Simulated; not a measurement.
The system is PtSe.

```
Pt Se
1.0
     0.00000    2.79841    2.79841
     2.79841    0.00000    2.79841
     2.79841    2.79841    0.00000
Pt Se
1 1
Direct
  0.50000 0.50000 0.50000
  0.00000 0.00000 0.00000
```

The cell comes from a database or a generator and needn't be the stable form of this composition.

| Item | Value |
| --- | --- |
| Program | unnamed code |
| Task | relaxation of cell and atoms |
| Functional | HSE03 |
| Potentials or basis | built-in PAW |
| Cutoff | 420 eV (not typed: the program's choice for these potentials) |
| k mesh | 4 × 4 × 4 |
| Occupations | fermi-dirac, width 0.05 eV |
| Spin | no spin polarisation |

At the start: volume 21.91 Å³/atom.

Q: Where does the relaxation end?

A: It ends after 6 steps and the volume is 18.02 Å³/atom (-17.8 %); space group Fm-3m (No. 225, to 0.05 Å).

Step by step:
| step | energy change (eV) | largest force (eV/Å) | volume (Å³) |
| --- | --- | --- | --- |
| 1 | 0.0000 | 0.0000 | 43.83 |
| 2 | -0.4511 | 0.0000 | 37.73 |
| 3 | -0.4727 | 0.0000 | 35.15 |
| 4 | -0.4824 | 0.0000 | 36.07 |
| 5 | -0.4824 | 0.0000 | 36.04 |
| 6 | -0.4802 | 0.0000 | 36.04 |

Final structure:
```
Pt Se
1.0
     0.00000    2.62168    2.62168
     2.62168    0.00000    2.62168
     2.62168    2.62168    0.00000
Pt Se
1 1
Direct
  0.50000 0.50000 0.50000
  0.00000 0.00000 0.00000
```

Caveat: the k mesh is coarse (spacing up to 0.49 Å⁻¹), so the values aren't converged, least of all with exact exchange; the volume moved by over 15 %; the plane-wave basis is chosen anew once the cell has moved, so the energies of steps on either side of that aren't comparable; the PAW data sets come from PBE, with cores solved anew for the run's functional, which leaves a small shift of forces and pressure.

Cost: a run of the HSE03 cell relaxation behind this (2 atoms in its input) took 52 s of wall time on 2 threads of Intel Xeon Platinum 8223CL (Skylake/Cascade Lake), with a peak memory of 0.8 GiB. Launch command: `dft run input.yaml --threads 2 --pin off --max-ram 5632MiB --backend cpu --events-out ev --progress --plain --runs-dir out`. The host was shared, so the time is rough. The program was a development build.
